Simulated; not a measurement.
# C5H4O3: the cost of one run

Method: the settings change from run to run; program: unnamed code, Gaussian basis.

## 1. The geometry

An earlier PBE0-D4 in a triple-zeta def2 set relaxation fixed the geometry.

SMILES `CC1=CC(=O)OC1=O`, 12 atoms, charge 0, spin multiplicity 1.

Atoms are counted from 1 here; the program's logs count them from 0.

Bond lengths: C1–C2 1.476 Å, C1–H9 1.093 Å, C1–H10 1.089 Å, C1–H11 1.093 Å, C2–C3 1.332 Å, C2–C7 1.493 Å, C3–C4 1.474 Å, C3–H12 1.080 Å, C4–O5 1.187 Å, C4–O6 1.385 Å, O6–C7 1.371 Å, C7–O8 1.188 Å. Angles: C2–C1–H9 110.1°, C2–C1–H10 111.6°, C2–C1–H11 110.1°, H9–C1–H10 109.3°, H9–C1–H11 106.3°, H10–C1–H11 109.3°, C1–C2–C3 132.0°, C1–C2–C7 121.3°, C3–C2–C7 106.7°, C2–C3–C4 108.7°, C2–C3–H12 129.3°, C4–C3–H12 122.0°, C3–C4–O5 130.2°, C3–C4–O6 107.8°, O5–C4–O6 122.0°, C4–O6–C7 108.3°, C2–C7–O6 108.5°, C2–C7–O8 128.5° and more.

## 2. revPBE0/def2-mTZVPP

Options: finite nuclei.

Input file in.yaml:

```yaml
crystal:
  periodic: [false, false, false]
  atoms:
    - {symbol: C, position_ang: [0.720207, -1.603912, -0.132324]}
    - {symbol: C, position_ang: [0.138072, -0.251993, -0.029040]}
    - {symbol: C, position_ang: [0.573183, 0.939283, -0.435976]}
    - {symbol: C, position_ang: [-0.425047, 1.958974, -0.064914]}
    - {symbol: O, position_ang: [-0.423129, 3.132763, -0.241892]}
    - {symbol: O, position_ang: [-1.468672, 1.315026, 0.579560]}
    - {symbol: C, position_ang: [-1.182511, -0.024865, 0.630211]}
    - {symbol: O, position_ang: [-1.907318, -0.822758, 1.130549]}
    - {symbol: H, position_ang: [0.840624, -2.038537, 0.863437]}
    - {symbol: H, position_ang: [1.685088, -1.587668, -0.636921]}
    - {symbol: H, position_ang: [0.040134, -2.265531, -0.675278]}
    - {symbol: H, position_ang: [1.486468, 1.194118, -0.953511]}
basis:
  gaussian: {orbitals: def2-mTZVPP, nuclear_model: gaussian}
hamiltonian: {xc: {name: revPBE0}}
output: {forces: true}
```

Run with:

```sh
dft run in.yaml --threads 2 --pin off --events-out ev --progress --plain --max-ram 32768MiB --backend cpu
```

Q: Estimate wall time and peak memory on 2 threads of AMD EPYC 7R13, shared host.

About 6 s, with a peak of 0.56 GiB.
